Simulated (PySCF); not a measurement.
# C₆H₁₃N+ (doublet): open-shell or spin-flip excitations

Aim: compute the open-shell or spin-flip excitations of C₆H₁₃N+ (doublet) (`C[N+](C)C1CCC1`).

Programs: PySCF 2.14.0, with routines of our own; each step states its level. All values are computed. Atoms count from 0.

### Step 1. The starting structure

20 atoms, charge 1, multiplicity 2; geometry from: GFN2-xTB.

### Step 2. Open-shell or spin-flip excitations: unrestricted TDA PBE0/def2-SVP

Job settings and geometry (Å):

```
{"job": {"kind": "uabs", "xc": "PBE0", "basis": "def2-SVP", "nstates": 10, "tda": true}, "charge": 1, "multiplicity": 2}
C      1.637878     1.185300     0.501218
N      1.064025    -0.044533     0.084236
C      1.798476    -0.883258    -0.797010
C     -0.252841    -0.384674     0.433687
C     -1.249876     0.707734     0.842447
C     -2.301172     0.011752    -0.039337
C     -1.218592    -0.854025    -0.692406
H      1.311625     1.438406     1.511377
H      1.333707     2.011177    -0.156553
H      2.724986     1.126599     0.466479
H      1.929933    -0.407447    -1.777276
H      1.290378    -1.834882    -0.936593
H      2.802864    -1.061889    -0.402784
H     -0.232857    -1.175059     1.199865
H     -0.977168     1.693652     0.475128
H     -1.489111     0.778588     1.900042
H     -3.025534    -0.563686     0.529317
H     -2.824670     0.674984    -0.723630
H     -0.904646    -0.489349    -1.667528
H     -1.422554    -1.918712    -0.753715
```

Method: unrestricted TDA PBE0/def2-SVP, vertical, gas phase, core orbitals frozen in the response.

Started as:

```bash
$ OMP_NUM_THREADS=1 python excited_run.py task.json out
```

This one command runs all jobs of the session in turn.

The program printed:

```text
coarse grid: 15640 points
cycle   1  E = -290.2575594292  dE =  1.085e+00  |g| = 3.044e-01  |ddm| = 3.181e+00
cycle   2  E = -290.1903184958  dE =  6.724e-02  |g| = 4.902e-01  |ddm| = 8.905e-01
cycle   3  E = -290.3037814797  dE = -1.135e-01  |g| = 5.479e-02  |ddm| = 4.980e-01
cycle   4  E = -290.3049703299  dE = -1.189e-03  |g| = 2.630e-02  |ddm| = 7.184e-02
cycle   5  E = -290.3053593309  dE = -3.890e-04  |g| = 8.478e-03  |ddm| = 3.364e-02
cycle   6  E = -290.3054049467  dE = -4.562e-05  |g| = 3.093e-03  |ddm| = 1.391e-02
cycle   7  E = -290.3054124460  dE = -7.499e-06  |g| = 1.288e-03  |ddm| = 7.096e-03
final grid: 148080 points
cycle   8  E = -290.3458989298  dE = -5.310e-05  |g| = 7.474e-03  |ddm| = 3.255e-02
cycle   9  E = -290.3458904669  dE =  8.463e-06  |g| = 8.583e-03  |ddm| = 1.593e-02
cycle  10  E = -290.3459284662  dE = -3.800e-05  |g| = 7.169e-04  |ddm| = 8.756e-03
cycle  11  E = -290.3459287085  dE = -2.423e-07  |g| = 1.926e-04  |ddm| = 8.642e-04
cycle  12  E = -290.3459287258  dE = -1.725e-08  |g| = 7.838e-05  |ddm| = 2.680e-04
cycle  13  E = -290.3459287287  dE = -2.955e-09  |g| = 2.769e-05  |ddm| = 9.741e-05
cycle  14  E = -290.3459287292  dE = -5.145e-10  |g| = 7.544e-06  |ddm| = 3.859e-05
converged SCF energy = -290.3459287292

Static polarisability (au): isotropic 70.453, principal 54.642 67.494 89.224

<S^2> of the reference = 0.7550 (exact 0.7500)

Excitations
state   eV       nm        f      <S^2>   main configurations
  1   3.3310    372.2   0.00022   0.764   H-1b->Lb 0.96
  2   3.4596    358.4   0.04897   0.764   Hb->Lb 0.98
  3   3.8843    319.2   0.07063   0.762   H-2b->Lb 0.94
  4   4.5793    270.7   0.01433   0.764   H-3b->Lb 0.96
  5   5.3439    232.0   0.00814   0.765   H-4b->Lb 0.91
  6   5.5471    223.5   0.02318   0.762   H-5b->Lb 0.62, H-6b->Lb 0.28
  7   5.6160    220.8   0.02122   0.763   H-6b->Lb 0.64, H-5b->Lb 0.23, H-4b->Lb 0.09
  8   6.2105    199.6   0.08890   0.766   H-7b->Lb 0.98
  9   6.4900    191.0   0.01193   0.765   H-8b->Lb 0.90, H-5b->Lb 0.08
 10   7.4654    166.1   0.03230   0.765   H-9b->Lb 0.95
```

Wall time 42 s (1 thread of Arm Neoverse V2, shared host); peak memory 0.63 GiB.

From this job:

| quantity | value |
| --- | --- |
| ⟨S²⟩ | 0.755 |

Löwdin spin populations:

C0 0.00; N1 0.68; C2 0.00; C3 0.01; C4 0.02; C5 0.01; C6 0.06; H7 0.02; H8 0.05; H9 0.01; H10 0.05; H11 0.00; H12 0.03; H13 0.07; H14 0.00; H15 0.00; H16 0.00; H17 0.01; H18 0.00; H19 0.00

### Step 3. Open-shell or spin-flip excitations: unrestricted TDA PBE0/def2-SVP in methanol

Settings changed since step 2:

```diff
@@ -1,2 +1,2 @@
-{"job": {"kind": "uabs", "xc": "PBE0", "basis": "def2-SVP", "nstates": 10, "tda": true}, "charge": 1, "multiplicity": 2}
+{"job": {"kind": "uabs", "xc": "PBE0", "basis": "def2-SVP", "nstates": 10, "tda": true, "solvent": "methanol", "pol": false}, "charge": 1, "multiplicity": 2}
 C      1.637878     1.185300     0.501218
```

Method: unrestricted TDA PBE0/def2-SVP, vertical, IEF-PCM methanol (non-equilibrium linear response), core orbitals frozen in the response.

The program printed:

```text
coarse grid: 15640 points
cycle   1  E = -290.3472900608  dE =  9.954e-01  |g| = 2.884e-01  |ddm| = 3.183e+00
cycle   2  E = -290.3113916749  dE =  3.590e-02  |g| = 4.101e-01  |ddm| = 6.876e-01
cycle   3  E = -290.3885549319  dE = -7.716e-02  |g| = 4.392e-02  |ddm| = 3.715e-01
cycle   4  E = -290.3893474985  dE = -7.926e-04  |g| = 2.171e-02  |ddm| = 5.662e-02
cycle   5  E = -290.3896282035  dE = -2.807e-04  |g| = 6.977e-03  |ddm| = 2.638e-02
cycle   6  E = -290.3896631911  dE = -3.499e-05  |g| = 2.171e-03  |ddm| = 1.133e-02
cycle   7  E = -290.3896672731  dE = -4.082e-06  |g| = 9.696e-04  |ddm| = 4.997e-03
final grid: 148080 points
cycle   8  E = -290.4301138711  dE = -5.441e-05  |g| = 7.053e-03  |ddm| = 3.195e-02
cycle   9  E = -290.4301094610  dE =  4.410e-06  |g| = 7.713e-03  |ddm| = 1.508e-02
cycle  10  E = -290.4301404721  dE = -3.101e-05  |g| = 5.541e-04  |ddm| = 7.929e-03
cycle  11  E = -290.4301406145  dE = -1.425e-07  |g| = 1.510e-04  |ddm| = 6.480e-04
cycle  12  E = -290.4301406261  dE = -1.161e-08  |g| = 5.924e-05  |ddm| = 1.901e-04
cycle  13  E = -290.4301406277  dE = -1.548e-09  |g| = 2.072e-05  |ddm| = 6.863e-05
cycle  14  E = -290.4301406280  dE = -2.851e-10  |g| = 5.667e-06  |ddm| = 2.697e-05
converged SCF energy = -290.4301406280

<S^2> of the reference = 0.7550 (exact 0.7500)

Excitations
state   eV       nm        f      <S^2>   main configurations
  1   3.7193    333.4   0.00079   0.764   H-1b->Lb 0.96
  2   3.8294    323.8   0.08030   0.764   Hb->Lb 0.98
  3   4.2432    292.2   0.04664   0.763   H-2b->Lb 0.95
  4   4.9070    252.7   0.01177   0.765   H-3b->Lb 0.96
  5   5.4971    225.5   0.00583   0.763   H-6b->Lb 0.55, H-4b->Lb 0.43
  6   5.6536    219.3   0.02962   0.763   H-5b->Lb 0.59, H-4b->Lb 0.17, H-6b->Lb 0.16
  7   5.7735    214.7   0.04414   0.765   H-4b->Lb 0.39, H-5b->Lb 0.31, H-6b->Lb 0.27
  8   6.1596    201.3   0.08359   0.767   H-7b->Lb 0.97
  9   6.6944    185.2   0.02170   0.766   H-8b->Lb 0.93
 10   7.5562    164.1   0.02590   0.766   H-9b->Lb 0.94
```

It took 34 s on 1 thread of Arm Neoverse V2, shared host; peak memory 0.85 GiB.

Key values:

| quantity | value |
| --- | --- |
| ⟨S²⟩ | 0.755 |

### Step 4. Open-shell or spin-flip excitations: unrestricted TDDFT PW91/6-311+G(2d,p)

Settings changed since step 3:

```diff
@@ -1,2 +1,2 @@
-{"job": {"kind": "uabs", "xc": "PBE0", "basis": "def2-SVP", "nstates": 10, "tda": true, "solvent": "methanol", "pol": false}, "charge": 1, "multiplicity": 2}
+{"job": {"kind": "uabs", "xc": "PW91", "basis": "6-311+G(2d,p)", "nstates": 2, "tda": false}, "charge": 1, "multiplicity": 2}
 C      1.637878     1.185300     0.501218
```

With the program's defaults for keys left out, this is: unrestricted TDDFT PW91/6-311+G(2d,p), vertical, gas phase, core orbitals frozen in the response.

The program printed:

```text
coarse grid: 15640 points
cycle   1  E = -290.7717681484  dE =  8.469e-01  |g| = 4.278e-01  |ddm| = 3.444e+00
cycle   2  E = -290.2172730465  dE =  5.545e-01  |g| = 1.078e+00  |ddm| = 1.785e+00
cycle   3  E = -290.8350358606  dE = -6.178e-01  |g| = 2.283e-01  |ddm| = 1.434e+00
cycle   4  E = -290.8612153288  dE = -2.618e-02  |g| = 4.854e-02  |ddm| = 2.483e-01
cycle   5  E = -290.8621455343  dE = -9.302e-04  |g| = 2.550e-02  |ddm| = 1.210e-01
cycle   6  E = -290.8623925639  dE = -2.470e-04  |g| = 1.052e-02  |ddm| = 3.705e-02
cycle   7  E = -290.8624428064  dE = -5.024e-05  |g| = 1.826e-03  |ddm| = 1.407e-02
cycle   8  E = -290.8624440421  dE = -1.236e-06  |g| = 8.756e-04  |ddm| = 5.505e-03
final grid: 148080 points
cycle   9  E = -290.8512758393  dE = -1.744e-04  |g| = 8.931e-03  |ddm| = 4.142e-01
cycle  10  E = -290.8512176936  dE =  5.815e-05  |g| = 1.376e-02  |ddm| = 3.089e-02
cycle  11  E = -290.8513130192  dE = -9.533e-05  |g| = 2.436e-03  |ddm| = 1.950e-02
cycle  12  E = -290.8513156248  dE = -2.606e-06  |g| = 8.203e-04  |ddm| = 3.773e-03
cycle  13  E = -290.8513159460  dE = -3.212e-07  |g| = 2.024e-04  |ddm| = 9.872e-04
cycle  14  E = -290.8513159621  dE = -1.612e-08  |g| = 5.246e-05  |ddm| = 2.255e-04
cycle  15  E = -290.8513159634  dE = -1.229e-09  |g| = 1.468e-05  |ddm| = 1.425e-04
cycle  16  E = -290.8513159635  dE = -1.082e-10  |g| = 5.274e-06  |ddm| = 5.422e-05
converged SCF energy = -290.8513159635

Static polarisability (au): isotropic 80.750, principal 60.853 76.443 104.954

<S^2> of the reference = 0.7527 (exact 0.7500)

Excitations
state   eV       nm        f      <S^2>   main configurations
  1   2.4412    507.9   0.00075   0.756   H-1b->Lb 0.87, Hb->Lb 0.13
  2   2.4939    497.1   0.01239   0.755   Hb->Lb 0.80, H-1b->Lb 0.13
```

Run time: 87 s. Hardware: 1 thread of Arm Neoverse V2, shared host; peak memory 0.78 GiB.

Key values:

| quantity | value |
| --- | --- |
| ⟨S²⟩ | 0.753 |

### Step 5. Results

| quantity | value |
| --- | --- |
| lowest and brightest state of nearly pure spin, of 10 (step 2, unrestricted TDA PBE0/def2-SVP) | 3.33 eV; 6.21 eV, f = 0.089 |
| lowest and brightest state of nearly pure spin, of 10 (step 3, unrestricted TDA PBE0/def2-SVP in methanol) | 3.72 eV; 6.16 eV, f = 0.084 |
| lowest and brightest state of nearly pure spin, of 2 (step 4, unrestricted TDDFT PW91/6-311+G(2d,p)) | 2.44 eV; 2.49 eV, f = 0.012 |

What this shows: The lowest state of nearly pure spin runs from 2.44 to 3.72 eV over the runs.
